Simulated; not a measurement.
# TlS: the cost of one run

Computed with an electronic-structure code (DFT PBE, scalar-relativistic, plane waves, PAW, unless a step's input says otherwise).

### Step 1. The structure to begin with

The structure is hexagonal, space group P6/mmm (No. 191). Conventional cell: a = 6.369 Å, b = 6.369 Å, c = 4.992 Å, α = 90.00°, β = 90.00°, γ = 120.00°. Around Tl (site symmetry 6/mmm) lie 2 S at 2.50 Å. S (site symmetry 6/mmm) has 2 Tl at 2.50 Å as nearest neighbours.

Structure file:

```
CELL_PARAMETERS angstrom
6.36929 0.00000 0.00000
-3.18465 5.51597 0.00000
0.00000 0.00000 4.99223
ATOMIC_POSITIONS crystal
Tl 0.00000 0.00000 0.00000
S 0.00000 0.00000 0.50000
```

It is the end of an earlier relaxation with the same method, from a generated guess; it is a trial structure. At a tolerance of 0.05 Å it has space group P6/mmm (No. 191); it has 87.70 Å³/atom, an uncorrected energy of +0.28 eV/atom over the elements.

### Step 2. Electronic structure at the relaxed geometry

input.yaml

```yaml
crystal:
  lattice:
    - [6.3692904525, 0.0, 0.0]
    - [-3.1846452263, 5.5159673359, 0.0]
    - [0.0, 0.0, 4.9922252796]
  atoms:
    - { symbol: Tl, position: [0.0, 0.0, 0.0] }
    - { symbol: S, position: [0.0, 0.0, 0.5] }
basis:
  ecutwfc: 420
kpoints:
  mp_grid: { grid: [12, 12, 12] }
  band_path:
    path:
      - [[0.0, 0.0, 0.0], [0.5, 0.0, 0.0], [0.33333333, 0.33333333, 0.0], [0.0, 0.0, 0.0], [0.0, 0.0, 0.5], [0.5, 0.0, 0.5], [0.33333333, 0.33333333, 0.5], [0.0, 0.0, 0.5]]
      - [[0.5, 0.0, 0.5], [0.5, 0.0, 0.0]]
      - [[0.33333333, 0.33333333, 0.5], [0.33333333, 0.33333333, 0.0]]
    npoints: 14
hamiltonian:
  xc: pbe
scf:
  occupations: { method: gaussian, width: 0.1 }
  n_extra_bands: 6
output:
  forces: true
  stress: true
  eigenvalues: true
  populations: true
  dos: { projected: true, de: 0.02, nscf_kmesh: { grid: [15, 15, 15] } }
  bader: true
  write_density: true
  write_potential: true
  elf: true
  volumetric_format: npy
```

Launch:

```console
dft run input.yaml --threads 1 --pin off --max-ram 2560MiB --backend cpu --events-out ev --progress --plain --runs-dir out
```

**Question.** How long does this run take on 1 thread of Arm Neoverse V1, shared host, and how much memory does it need?

About 59 s, with a peak of 0.69 GiB.
